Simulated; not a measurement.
C₂H₆GeS, SMILES S=C[CH2][GeH3]: an atomisation energy, run with the Python package of the program (0.2.0).

The script reads `c2h6ges.xyz`:
```text
10

S    -1.59040   -0.03580   -1.78640
C    -0.81160    0.85540   -0.98950
C     0.47470    0.37680   -0.46430
Ge    0.31480   -0.82890    1.05000
H    -1.07720    1.89510   -0.88730
H     1.09630   -0.11780   -1.24520
H     1.12020    1.24800   -0.08460
H    -0.50630   -2.07070    0.57020
H    -0.55850   -0.09750    2.20540
H     1.62110   -1.27590    1.63470
```

`c2h6ges_tae.py`:
```python
"""Atomisation energy of C2H6GeS at the given geometry."""

from collections import Counter

import dft


def single_point(molecule, charge=0, unpaired=0):
    calc = (
        molecule.calculation()
        .basis(gaussian="cc-pVDZ")
        .correlation("MP2")
    )
    if charge:
        calc = calc.charge(charge)
    if unpaired:
        calc = calc.spin("collinear", total=unpaired)
    report = calc.run().report
    if report["published_state_doubts"]:
        print("  doubts:", report["published_state_doubts"])
    return report["free_energy_ev"]


def main() -> None:
    system = dft.Crystal.molecule_from_extxyz("c2h6ges.xyz")

    # Hund ground states
    unpaired = {"S": 2, "C": 2, "Ge": 2, "H": 1}
    counts = Counter(site.symbol for site in system.cartesian_sites)
    atom_energy = {s: single_point(dft.Crystal.molecule().atom(s, (0, 0, 0)), 0, unpaired[s]) for s in counts}
    whole = single_point(system, 0, 0)
    for s, e in atom_energy.items():
        print(f"{s:2s} x{counts[s]}  {e:14.5f} eV")
    print(f"C2H6GeS: {whole:.5f} eV")
    split = sum(counts[s] * e for s, e in atom_energy.items()) - whole
    print(f"atomisation energy (no zero-point term): {split:.3f} eV, {split / sum(counts.values()):.3f} eV an atom")


if __name__ == "__main__":
    main()
```

What does it cost to take this molecule apart into atoms?

30.819 eV from the electronic energies, without the zero-point term.

The output:

Output of `python c2h6ges_tae.py`:
```text
S  x1    -10818.71935 eV
C  x2     -1026.91171 eV
Ge x1    -56473.06295 eV
H  x6       -13.58606 eV
C2H6GeS: -69457.94130 eV
atomisation energy (no zero-point term): 30.819 eV, 3.082 eV an atom
```

Caveats:
- Total energies depend on the basis set; only differences at equal settings carry meaning.
- The geometry is a force-field or estimated start, not a minimum of this method, and the basis set is short of its limit. All parts are taken at fixed geometry, without zero-point energy.
- In double-zeta sets correlated atomisation energies come out some 10 to 15 % low.
- For Al to Cl the sets with a tight d function, cc-pV(X+d)Z, are usual.
- Run time: 3.9 s on 1 thread of Arm Neoverse V1, on a shared host, peak memory 0.26 GiB.

(Lines on the test bed's own set-up are left out of the output.)
